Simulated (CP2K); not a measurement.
**One shape, several levels: CH7FN2Si (SMILES N[SiH](N)CF)**

Aim: a comparison of 3 runs (AM1, GFN0-xTB, GFN1-xTB) of CH7FN2Si. 

The results are computed with CP2K 2026.2.

1 further run of the same task is left out (set aside as unsound or not needed).

### 1 The structure to begin with

CH7FN2Si has 12 atoms, charge 0, and is taken as a singlet. SMILES: `N[SiH](N)CF`. The coordinates come from a GFN2-xTB relaxation. This is one conformer, not always the lowest.

Bond lengths: N1–Si2 1.728 Å, Si2–N3 1.721 Å, Si2–C4 1.924 Å, C4–F5 1.386 Å, N1–H6 1.008 Å, N1–H7 1.008 Å, Si2–H8 1.459 Å, N3–H9 1.006 Å, N3–H10 1.007 Å, C4–H11 1.094 Å, C4–H12 1.091 Å. Some angles: N1–Si2–N3 113.9°, N1–Si2–C4 113.7°, N3–Si2–C4 103.8°, Si2–C4–F5 110.0°, N1–Si2–H8 106.0°, N3–Si2–H8 108.8°, C4–Si2–H8 110.6°, Si2–N1–H6 119.7°, Si2–N1–H7 118.2°, Si2–N3–H9 118.0°.

### 2 The energy at AM1 (run 1)

File qs.inp:

```
&global
    project_name qs
    run_type ENERGY
    print_level MEDIUM
&end global

&force_eval
    method QUICKSTEP
    &dft
        &qs
            method AM1
            eps_default 1.0E-10
            &se
                &coulomb
                    cutoff [angstrom] 50
                    rc_range [angstrom] 0
                &end coulomb
                &exchange
                    cutoff [angstrom] 50
                    rc_range [angstrom] 0
                &end exchange
            &end se
        &end qs
        &poisson
            periodic NONE
            poisson_solver ANALYTIC
        &end poisson
        &scf
            scf_guess ATOMIC
            eps_scf 1.0E-07
            max_scf 100
            added_mos 8
            eps_diis 0.01
            &diagonalization
                algorithm STANDARD
            &end diagonalization
            &mixing
                method DIRECT_P_MIXING
                alpha 0.4
            &end mixing
        &end scf
        &print
            &moments
                periodic F
                reference COM
                max_moment 1
            &end moments
            &mo ON
                energies T
                occupation_numbers T
                ndigits 6
                &each
                    qs_scf 0
                &end each
                add_last NUMERIC
            &end mo
            &hirshfeld OFF
            &end hirshfeld
        &end print
    &end dft
    &subsys
        ! vacuum box
        &cell
            abc 11.6 11.4 11.9
            periodic NONE
        &end cell
        &coord
            N     -0.823800     1.155350     1.082530
            Si     0.333870     0.450030     0.011650
            N      1.485590    -0.559180     0.796000
            C     -0.445340    -0.693550    -1.324990
            F     -1.523740    -0.058940    -1.921750
            H     -1.275970     0.581590     1.777660
            H     -1.491700     1.806300     0.699940
            H      1.035080     1.566200    -0.613620
            H      2.030440    -0.161960     1.542540
            H      1.267110    -1.519950     1.003500
            H     -0.839080    -1.630760    -0.920850
            H      0.247540    -0.935130    -2.132610
        &end coord
        &topology
            &center_coordinates
            &end center_coordinates
        &end topology
    &end subsys
&end force_eval
```

On the command line:

```
$ OMP_NUM_THREADS=1 cp2k.psmp qs.inp > qs.out
```

The program printed:

```text
CP2K| version string:                                       CP2K version 2026.2
[...]
 GLOBAL| Method name                                                        CP2K
[...]
 GLOBAL| Run type                                                         ENERGY
[...]
                             - Atoms:                                         12
[...]
                             - Spherical basis functions:                     27
[...]
 Number of electrons:                                                         32
[...]
     1 P_Mix/Diag. 0.40E+00    0.0     0.79157192       -36.8330174278 -3.68E+01
[...]
    25 DIIS/Diag.  0.52E-07    0.0     0.00000008       -44.4567672485 -2.56E-13
  *** SCF run converged in    25 steps ***
  Core-core repulsion energy [eV]:                           2386.48113229335604
  Core Hamiltonian energy [eV]:                             -1980.88383108211383
  Two-electron integral energy [eV]:                        -3230.65491966210448
  Electronic energy [eV]:                                   -3596.21129091316607
  Total energy [eV]:                                        -1209.73015861981025
  Atomic reference energy [eV]:                              1205.24424937876461
  Heat of formation [kcal/mol]:                              -103.44753281881863
[...]
 SE_DIPOLE| Moment [Debye]         -0.03263201       1.04663993      -1.87271202
 SE_DIPOLE| Derivative [a.u.]       0.00000000       0.00000000       0.00000000
 ENERGY| Total FORCE_EVAL ( QS ) energy [hartree]            -44.456767248474151
[...]
```

It took 0.49 s on 1 thread of Arm Neoverse N1, shared host; peak memory 0.14 GiB.

### 3 Energy and forces at GFN0-xTB (run 2)

File mol.inp:

```
&FORCE_EVAL
  METHOD QUICKSTEP
  &DFT
    &QS
      METHOD XTB
      EPS_DEFAULT 1.0E-10
      &XTB
        GFN_TYPE 0
        CHECK_ATOMIC_CHARGES F
      &END XTB
    &END QS
    ! cluster boundary conditions
    &POISSON
      PERIODIC NONE
      POISSON_SOLVER ANALYTIC
    &END POISSON
    &SCF
      SCF_GUESS ATOMIC
      EPS_SCF 1.0E-07
      MAX_SCF 150
      ADDED_MOS 4
      &DIAGONALIZATION
        ALGORITHM STANDARD
      &END DIAGONALIZATION
      &MIXING
        METHOD DIRECT_P_MIXING
        ALPHA 0.4
      &END MIXING
      &SMEAR ON
        METHOD FERMI_DIRAC
        ELECTRONIC_TEMPERATURE [K] 300
      &END SMEAR
    &END SCF
    &PRINT
      &MOMENTS
        PERIODIC F
        REFERENCE COM
        MAX_MOMENT 1
      &END MOMENTS
      &MO ON
        ENERGIES T
        OCCUPATION_NUMBERS T
        NDIGITS 6
        &EACH
          QS_SCF 0
        &END EACH
        ADD_LAST NUMERIC
      &END MO
      &HIRSHFELD OFF
      &END HIRSHFELD
    &END PRINT
  &END DFT
  ! structure
  &SUBSYS
    &CELL
      ABC 11.6 11.4 11.9
      PERIODIC NONE
    &END CELL
    &COORD
      N      4.722850     6.767580     7.210005
      Si     5.880520     6.062260     6.139125
      N      7.032240     5.053050     6.923475
      C      5.101310     4.918680     4.802485
      F      4.022910     5.553290     4.205725
      H      4.270680     6.193820     7.905135
      H      4.054950     7.418530     6.827415
      H      6.581730     7.178430     5.513855
      H      7.577090     5.450270     7.670015
      H      6.813760     4.092280     7.130975
      H      4.707570     3.981470     5.206625
      H      5.794190     4.677100     3.994865
    &END COORD
  &END SUBSYS
  ! extra output
  &PRINT
    &FORCES ON
    &END FORCES
  &END PRINT
&END FORCE_EVAL

&GLOBAL
  PROJECT mol
  RUN_TYPE ENERGY_FORCE
  PRINT_LEVEL MEDIUM
&END GLOBAL
```

On the command line:

```
$ OMP_NUM_THREADS=1 cp2k.psmp mol.inp > mol.out
```

The program printed:

```text
CP2K| version string:                                       CP2K version 2026.2
[...]
 GLOBAL| Method name                                                        CP2K
[...]
 GLOBAL| Run type                                                   ENERGY_FORCE
[...]
                             - Atoms:                                         12
[...]
                             - Spherical basis functions:                     39
[...]
 Number of electrons:                                                         32
[...]
  Fermi energy:                                                -0.23267351693463
[...]
 ENERGY| Total FORCE_EVAL ( QS ) energy [hartree]            -17.514499899004520
 FORCES| Atomic forces [hartree/bohr]
 FORCES|   Atom     x               y               z               |f|
 FORCES|      1  8.78631169E-04  2.25430130E-03  3.88587583E-03   4.57754279E-03
 FORCES|      2 -5.00876823E-04 -1.54989024E-03 -2.10861562E-02   2.11489720E-02
 FORCES|      3  1.48550395E-03  3.02807192E-04 -1.43910623E-03   2.09032077E-03
 FORCES|      4 -1.03828956E-02  1.47072860E-02  9.25261971E-04   1.80267826E-02
 FORCES|      5  1.23534518E-02 -6.52632524E-03  6.95750515E-03   1.56079329E-02
 FORCES|      6 -1.04876634E-04 -4.04047072E-03  2.13339942E-03   4.57031682E-03
 FORCES|      7 -1.47738600E-03  2.40665044E-03 -3.04494613E-03   4.15287041E-03
 FORCES|      8 -4.73364655E-03 -8.01536831E-03  5.75123826E-03   1.09421333E-02
 FORCES|      9  2.50388946E-03  3.60288592E-03  4.05997231E-03   5.97776083E-03
 FORCES|     10 -2.87365332E-03 -3.94197770E-03 -2.84938251E-04   4.88653880E-03
 FORCES|     11  4.77544862E-04  5.27859637E-06  3.21063207E-03   3.24595675E-03
 FORCES|     12  2.37431365E-03  7.94822782E-04 -1.06873825E-03   2.72237213E-03
 FORCES| Sum     5.24753851E-17 -1.76508114E-16 -2.16840434E-19
[...]
```

Wall time 0.45 s (1 thread of Arm Neoverse N1, shared host); peak memory 0.14 GiB.

### 4 A single-point energy at GFN1-xTB (run 3)

File mol.inp:

```
&FORCE_EVAL
   METHOD QS
   &DFT
      CHARGE 0
      MULTIPLICITY 1
      ! Quickstep
      &QS
         METHOD XTB
         EPS_DEFAULT 1.0E-10
         &XTB
            GFN_TYPE TBLITE
            &TBLITE
               METHOD GFN1
            &END
            CHECK_ATOMIC_CHARGES F
         &END
      &END
      ! isolated system
      &POISSON
         PERIODIC NONE
         POISSON_SOLVER ANALYTIC
      &END
      &SCF
         SCF_GUESS ATOMIC
         EPS_SCF 1.0E-07
         MAX_SCF 150
         ADDED_MOS 2
         MAX_DIIS 8
         &DIAGONALIZATION
            ALGORITHM STANDARD
         &END
         &MIXING
            METHOD DIRECT_P_MIXING
            ALPHA 0.4
         &END
      &END
      ! extra output
      &PRINT
         &MOMENTS
            PERIODIC F
            REFERENCE COM
            MAX_MOMENT 1
         &END
         &MO ON
            ENERGIES T
            OCCUPATION_NUMBERS T
            NDIGITS 6
            &EACH
               QS_SCF 0
            &END
            ADD_LAST NUMERIC
         &END
         &HIRSHFELD OFF
         &END
      &END
   &END
   ! atoms, cell and kinds
   &SUBSYS
      ! box in angstrom
      &CELL
         ABC [angstrom] 11.6 11.4 11.9
         PERIODIC NONE
      &END
      &COORD
         SCALED T
         N    0.40714224   0.59364737   0.60588277
         Si   0.50694138   0.53177719   0.51589286
         N    0.60622759   0.44325000   0.58180462
         C    0.43976810   0.43146316   0.40357017
         F    0.34680259   0.48713070   0.35342227
         H    0.36816207   0.54331754   0.66429706
         H    0.34956466   0.65074825   0.57373235
         H    0.56739052   0.62968684   0.46334916
         H    0.65319741   0.47809386   0.64453908
         H    0.58739310   0.35897193   0.59924160
         H    0.40582500   0.34925175   0.43753151
         H    0.49949914   0.41027193   0.33570294
      &END
   &END
&END
&GLOBAL
   PROJECT mol
   RUN_TYPE ENERGY
   PRINT_LEVEL HIGH
&END
```

On the command line:

```
$ OMP_NUM_THREADS=1 cp2k.psmp mol.inp > mol.out
```

The program printed:

```text
CP2K| version string:                                       CP2K version 2026.2
[...]
 GLOBAL| Method name                                                        CP2K
[...]
 GLOBAL| Run type                                                         ENERGY
[...]
                             - Atoms:                                         12
[...]
                             - Spherical basis functions:                     39
[...]
 Number of electrons:                                                         32
[...]
  *** SCF run converged in    14 steps ***
[...]
  Fermi energy:                                                -0.18231146756165
[...]
 TB_DIPOLE| Moment [Debye]          1.08391126      -0.85328961       2.51184092
 TB_DIPOLE| Derivative [a.u.]       0.00000000       0.00000000       0.00000000
[...]
 ENERGY| Total FORCE_EVAL ( QS ) energy [hartree]            -19.363710320198198
 *** WARNING in force_env_methods.F:472 :: To print the stress tensor ***
 *** switch on the virial evaluation with the keyword: STRESS_TENSOR  ***
[...]
```

It took 0.67 s on 1 thread of Arm Neoverse N1, shared host; peak memory 0.14 GiB.

### 5 Overview of the runs

| run | level | task | iteration cap | energy (Eh) | dipole moment (D) | HOMO energy (eV) | LUMO energy (eV) | wall time |
| --- | --- | --- | --- | --- | --- | --- | --- | --- |
| 1 | AM1 | energy | 100 | -44.456767 | 2.15 | -9.78 | 1.37 | 0.49 s |
| 2 | GFN0-xTB | gradient | 150 | -17.514500 | 1.73 | -11.28 | -5.45 | 0.45 s |
| 3 | GFN1-xTB | energy | 150 | -19.363710 | 2.87 | -11.00 | -4.08 | 0.67 s |

### 6 Results

| quantity | value |
| --- | --- |
| run 3: total energy | -19.36371 Eh |
| run 3: dipole moment (from atomic charges alone) | 2.87 D |
| run 3: HOMO energy | -11.00 eV |
| run 3: LUMO energy | -4.08 eV |
| run 3: HOMO–LUMO gap | 6.92 eV |

**Reading.** The dipole moment (its size) runs from 1.73 D (GFN0-xTB) to 2.87 D (GFN1-xTB). Some of these are taken from atomic charges alone. The HOMO–LUMO gap runs from 5.82 eV (GFN0-xTB) to 11.15 eV (AM1). Force-field and semi-empirical energies have zeros of their own, so their totals don't compare. All runs together took 1.6 s, the longest 0.67 s.
